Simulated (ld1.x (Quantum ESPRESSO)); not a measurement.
**Astatine: generating and testing an ultrasoft potential**

Do these settings give a usable potential? It is generated, then checked for transferability, scattering, ghosts and hardness.

Method: ld1.x (Quantum ESPRESSO) 7.5, LDA (PZ), fully relativistic.

### Step 1. Settings

Typed settings, in words:

| Item | Value |
| --- | --- |
| element | astatine (At, Z = 85) |
| type | ultrasoft |
| frozen core | [Xe] 4f14 |
| valence charge | 17 |
| reference configuration | 5d10 6s2 6p5 |
| partial waves | 6s (bound): rcut 1.40, rcutus 1.80 bohr; 6s channel at -0.5 Ry: rcut 1.40, rcutus 1.80 bohr; 6p (bound): rcut 1.85, rcutus 2.50 bohr; 6p channel at 1.65 Ry: rcut 1.85, rcutus 2.50 bohr; 5d (bound): rcut 1.40, rcutus 1.50 bohr; 5d channel at -2.05 Ry: rcut 1.40, rcutus 1.50 bohr |
| local potential | all-electron potential smoothed inside 1.50 bohr (lloc = -1) |
| core correction | Bessel-smoothed model core inside 1.00 bohr |
| augmentation charge | built from norm-conserving waves at rcut, not smoothed further |

The outer shells as boxes (Hund's rule for the drawing; the calculation is spin-unpolarised):

```
[Xe] core
4f [↑↓][↑↓][↑↓][↑↓][↑↓][↑↓][↑↓]
5d [↑↓][↑↓][↑↓][↑↓][↑↓]
6s [↑↓]
6p [↑↓][↑↓][↑ ]
```

An earlier all-electron run gives the scale for the radii.

All-electron outer shells of the reference configuration (LDA (PZ), scalar-relativistic, ld1.x):

| shell | level (eV) | outermost node (bohr) | outermost maximum (bohr) |
| --- | --- | --- | --- |
| 5s | -186.73 | 0.43 | 0.74 |
| 5p | -116.90 | 0.46 | 0.81 |
| 5d | -39.73 | 0.49 | 0.97 |
| 6s | -19.66 | 0.93 | 1.70 |
| 6p | -6.85 | 1.07 | 2.16 |

### Step 2. Generating the potential

File At.in:

```
 &input
   title='At', zed=85., rel=2, dft='PZ', iswitch=3,
   config='[Xe] 4f14 5d10 6s2 6p5', rel_dist='average',
   nld=5, rlderiv=2.70, eminld=-5.0, emaxld=5.0, deld=0.02
 /
 &inputp
   pseudotype=3, tm=.true., lloc=-1, rcloc=1.50,
   nlcc=.true., new_core_ps=.true., rcore=1.00,
   file_pseudopw='At.UPF', file_wfcaegen='ae.wfc', file_wfcncgen='nc.wfc', file_beta='beta', file_chi='chi', file_wfcusgen='us.wfc'
 /
6
6S  1  0   2.00   0.00  1.40  1.80  0.0
6S  1  0   0.00  -0.50  1.40  1.80  0.0
6P  2  1   5.00   0.00  1.85  2.50  0.0
6P  2  1   0.00   1.65  1.85  2.50  0.0
5D  3  2  10.00   0.00  1.40  1.50  0.0
5D  3  2   0.00  -2.05  1.40  1.50  0.0
 &test
   configts(1)='5d10 6s2 6p5'
 /
```

On the command line:

```sh
$ ld1.x < At.in > At.out
```

The output, At.out (without the banner and most projector matrices):

```text
     Program LD1 v.7.5
     --------------------------- All-electron run ----------------------------

     At
     dirac relativistic calculation

     atomic number is 85.00
     dft =PZ   lsd =0 sic =0 latt =0  beta=0.20 tr2=1.0E-14
     Exchange-correlation= PZ
                           (   1   1   0   0   0   0   0)
     mesh =1285 r(mesh) = 100.21809 a.u. xmin = -7.00 dx = 0.01250
     1 Ry =  13.60569312 eV, c = 137.03599908

     n l j   nl                  e(Ry)          e(Ha)          e(eV)
     Spin orbit split results
     1 0 0.5 1S 1( 2.00)     -7032.7031     -3516.3516    -95684.8004
     2 0 0.5 2S 1( 2.00)     -1273.8218      -636.9109    -17331.2284
     2 1 0.5 2P 1( 2.00)     -1225.1286      -612.5643    -16668.7234
     2 1 1.5 2P 1( 4.00)     -1034.1760      -517.0880    -14070.6819
     3 0 0.5 3S 1( 2.00)      -310.7074      -155.3537     -4227.3897
     3 1 0.5 3P 1( 2.00)      -288.6481      -144.3241     -3927.2577
     3 1 1.5 3P 1( 4.00)      -245.6083      -122.8041     -3341.6708
     4 0 0.5 4S 1( 2.00)       -73.1015       -36.5507      -994.5960
     4 1 0.5 4P 1( 2.00)       -63.4330       -31.7165      -863.0505
     4 1 1.5 4P 1( 4.00)       -52.6654       -26.3327      -716.5490
     3 2 1.5 3D 1( 4.00)      -209.6556      -104.8278     -2852.5104
     3 2 2.5 3D 1( 6.00)      -200.6012      -100.3006     -2729.3190
     5 0 0.5 5S 1( 2.00)       -13.6652        -6.8326      -185.9246
     5 1 0.5 5P 1( 2.00)       -10.2012        -5.1006      -138.7941
     5 1 1.5 5P 1( 4.00)        -7.9897        -3.9949      -108.7055
     4 2 1.5 4D 1( 4.00)       -36.9858       -18.4929      -503.2175
     4 2 2.5 4D 1( 6.00)       -34.9783       -17.4892      -475.9045
     4 3 2.5 4F 1( 6.00)       -14.5219        -7.2609      -197.5801
     4 3 3.5 4F 1( 8.00)       -14.0442        -7.0221      -191.0816
     5 2 1.5 5D 1( 4.00)        -3.0745        -1.5373       -41.8311
     5 2 2.5 5D 1( 6.00)        -2.7852        -1.3926       -37.8944
     6 0 0.5 6S 1( 2.00)        -1.4348        -0.7174       -19.5212
     6 1 0.5 6P 1( 1.67)        -0.6681        -0.3340        -9.0896
     6 1 1.5 6P 1( 3.33)        -0.4460        -0.2230        -6.0678
     Averaged results
     1 0     1S 1( 2.00)     -7032.7031     -3516.3516    -95684.8004
     2 0     2S 1( 2.00)     -1273.8218      -636.9109    -17331.2284
     2 1     2P 1( 6.00)     -1097.8269      -548.9134    -14936.6957
     3 0     3S 1( 2.00)      -310.7074      -155.3537     -4227.3897
     3 1     3P 1( 6.00)      -259.9549      -129.9774     -3536.8664
     4 0     4S 1( 2.00)       -73.1015       -36.5507      -994.5960
     4 1     4P 1( 6.00)       -56.2546       -28.1273      -765.3828
     3 2     3D 1(10.00)      -204.2230      -102.1115     -2778.5956
     5 0     5S 1( 2.00)       -13.6652        -6.8326      -185.9246
     5 1     5P 1( 6.00)        -8.7269        -4.3634      -118.7350
     4 2     4D 1(10.00)       -35.7813       -17.8907      -486.8297
     4 3     4F 1(14.00)       -14.2489        -7.1245      -193.8667
     5 2     5D 1(10.00)        -2.9009        -1.4505       -39.4691
     6 0     6S 1( 2.00)        -1.4348        -0.7174       -19.5212
     6 1     6P 1( 5.00)        -0.5200        -0.2600        -7.0751

     final scf error:  8.7E-15 reached in  34 iterations

     Etot =  -45831.191941 Ry,  -22915.595971 Ha, -623565.133011 eV

     Ekin =   54118.515672 Ry,   27059.257836 Ha,  736319.916499 eV
     Encl = -116659.828308 Ry,  -58329.914154 Ha,-1587237.823735 eV
     Eh   =   17517.244784 Ry,    8758.622392 Ha,  238334.256892 eV
     Exc  =    -807.124089 Ry,    -403.562044 Ha,  -10981.482666 eV

     normalization and overlap integrals

     s(1S/1S) =  1.000000  <r> =   0.0153  <r2> =    0.0003  r(max) =   0.0093
     s(2S/2S) =  1.000000  <r> =   0.0636  <r2> =    0.0049  r(max) =   0.0547
     s(2P/2P) =  1.000000  <r> =   0.0520  <r2> =    0.0034  r(max) =   0.0400
     s(2P/2P) =  1.000000  <r> =   0.0613  <r2> =    0.0046  r(max) =   0.0477
     s(3S/3S) =  1.000000  <r> =   0.1654  <r2> =    0.0314  r(max) =   0.1545
     s(3P/3P) =  1.000000  <r> =   0.1560  <r2> =    0.0285  r(max) =   0.1433
     s(3P/3P) =  1.000000  <r> =   0.1729  <r2> =    0.0347  r(max) =   0.1584
     s(4S/4S) =  1.000000  <r> =   0.3633  <r2> =    0.1491  r(max) =   0.3438
     s(4P/4P) =  1.000000  <r> =   0.3634  <r2> =    0.1504  r(max) =   0.3395
     s(4P/4P) =  1.000000  <r> =   0.3986  <r2> =    0.1806  r(max) =   0.3753
     s(3D/3D) =  1.000000  <r> =   0.1498  <r2> =    0.0263  r(max) =   0.1234
     s(3D/3D) =  1.000000  <r> =   0.1549  <r2> =    0.0280  r(max) =   0.1281
     s(5S/5S) =  1.000000  <r> =   0.7886  <r2> =    0.6965  r(max) =   0.7370
     s(5P/5P) =  1.000000  <r> =   0.8339  <r2> =    0.7830  r(max) =   0.7652
     s(5P/5P) =  1.000000  <r> =   0.9206  <r2> =    0.9543  r(max) =   0.8456
     s(4D/4D) =  1.000000  <r> =   0.4002  <r2> =    0.1849  r(max) =   0.3614
     s(4D/4D) =  1.000000  <r> =   0.4113  <r2> =    0.1951  r(max) =   0.3753
     s(4F/4F) =  1.000000  <r> =   0.4150  <r2> =    0.2045  r(max) =   0.3270
     s(4F/4F) =  1.000000  <r> =   0.4209  <r2> =    0.2103  r(max) =   0.3312
     s(5D/5D) =  1.000000  <r> =   1.1033  <r2> =    1.3983  r(max) =   0.9463
     s(5D/5D) =  1.000000  <r> =   1.1411  <r2> =    1.4971  r(max) =   0.9825
     s(6S/6S) =  1.000000  <r> =   1.9524  <r2> =    4.3001  r(max) =   1.7029
     s(6P/6P) =  1.000000  <r> =   2.3676  <r2> =    6.4276  r(max) =   1.9785
     s(6P/6P) =  1.000000  <r> =   2.7533  <r2> =    8.7371  r(max) =   2.2420

     ------------------------ End of All-electron run ------------------------

     --------------------- Generating US pseudopotential ---------------------

      Generating local potential from pseudized AE potential:
      Matching radius rcloc =   1.5000

      Local pseudo, rcloc= 1.503 Estimated cut-off energy=    11.16 Ry

      Computing core charge for nlcc:

       r > 1.01 : true rho core
      Core charge pseudized with two Bessel functions
      Integrated core pseudo-charge :  17.75

     Fully relativistic calculation: |psi|^2

     Wfc 6S LC norm =  0.99984851 SC norm =  0.00015019 missing  0.00000130

     Wfc 6P LC norm =  0.99989908 SC norm =  0.00010053 missing  0.00000039

     Wfc 6P LC norm =  0.99992664 SC norm =  0.00006906 missing  0.00000430

     Wfc 5D LC norm =  0.99955730 SC norm =  0.00044269 missing  0.00000001

     Wfc 5D LC norm =  0.99958390 SC norm =  0.00041600 missing  0.00000009

      Wfc   6S  rcut= 1.394  Using Troullier-Martins method
      Wfc-us  6S rcutus= 1.790  Estimated cut-off energy=    14.18 Ry

      Wfc   6S  rcut= 1.394  Using Troullier-Martins method
      Wfc-us  6S rcutus= 1.790  Estimated cut-off energy=    15.56 Ry

      Wfc   6P  rcut= 1.836  Using Troullier-Martins method
      Wfc-us  6P rcutus= 2.478  Estimated cut-off energy=    12.83 Ry

      Wfc   6P  rcut= 1.836  Using Troullier-Martins method
      Wfc-us  6P rcutus= 2.478  Estimated cut-off energy=    12.45 Ry

      Wfc   6P  rcut= 1.836  Using Troullier-Martins method
      Wfc-us  6P rcutus= 2.478  Estimated cut-off energy=    22.10 Ry

      Wfc   6P  rcut= 1.836  Using Troullier-Martins method
      Wfc-us  6P rcutus= 2.478  Estimated cut-off energy=    18.60 Ry

      Wfc   5D  rcut= 1.394  Using Troullier-Martins method
      Wfc-us  5D rcutus= 1.503  Estimated cut-off energy=    52.86 Ry

      Wfc   5D  rcut= 1.394  Using Troullier-Martins method
      Wfc-us  5D rcutus= 1.503  Estimated cut-off energy=    52.60 Ry

      Wfc   5D  rcut= 1.394  Using Troullier-Martins method
      Wfc-us  5D rcutus= 1.503  Estimated cut-off energy=    59.96 Ry

      Wfc   5D  rcut= 1.394  Using Troullier-Martins method
      Wfc-us  5D rcutus= 1.503  Estimated cut-off energy=    56.64 Ry

     ------------------- End of pseudopotential generation -------------------

     [... the all-electron block is printed once more ...]


     Computing logarithmic derivative in   2.68752
     Computing logarithmic derivative in   2.68752
     Computing the partial wave expansion
     R is outside the sphere for l=    0 j= 0.50
     R is outside the sphere for l=    0 j= 0.50
     R is outside the sphere for l=    1 j= 0.50
     R is outside the sphere for l=    1 j= 0.50
     R is outside the sphere for l=    1 j= 1.50
     R is outside the sphere for l=    1 j= 1.50
     R is outside the sphere for l=    2 j= 1.50
     R is outside the sphere for l=    2 j= 1.50
     R is outside the sphere for l=    2 j= 2.50
     R is outside the sphere for l=    2 j= 2.50

     ---------------------- Testing the pseudopotential ----------------------

     At
     dirac relativistic calculation

     atomic number is 85.00   valence charge is 17.00
     dft =PZ   lsd =0 sic =0 latt =0  beta=0.20 tr2=1.0E-14
     mesh =1285 r(mesh) = 100.21809 xmin = -7.00 dx = 0.01250

     n l  j  nl             e AE (Ry)       e PS (Ry)    De AE-PS (Ry)
     3 2 1.5 5D   1( 4.00)       -3.07453       -3.07453        0.00000
     3 2 2.5 5D   1( 6.00)       -2.78518       -2.78520        0.00001
     1 0 0.5 6S   1( 2.00)       -1.43478       -1.43479        0.00001
     2 1 0.5 6P   1( 1.67)       -0.66807       -0.66807        0.00000
     2 1 1.5 6P   1( 3.33)       -0.44598       -0.44598        0.00000

     eps = 4.3E-16  iter =  4

     Etot =  -45831.191941 Ry,  -22915.595971 Ha, -623565.133011 eV
     Etotps =  -237.986018 Ry,    -118.993009 Ha,   -3237.964732 eV

     Ekin =      83.425950 Ry,      41.712975 Ha,    1135.067877 eV
     Encl =    -423.733580 Ry,    -211.866790 Ha,   -5765.189056 eV
     Ehrt =     162.154026 Ry,      81.077013 Ha,    2206.217920 eV
     Ecxc =     -71.968078 Ry,     -35.984039 Ha,    -979.175578 eV
     (Ecc =     -44.931666 Ry,     -22.465833 Ha,    -611.326452 eV)
     Epseu=      12.135663 Ry,       6.067831 Ha,     165.114104 eV

     ---------------------- End of pseudopotential test ----------------------
```

It took 2.1 s on 1 thread, shared host. (Generation and the later configuration tests together.)

(Continued in part 2 of 2.)
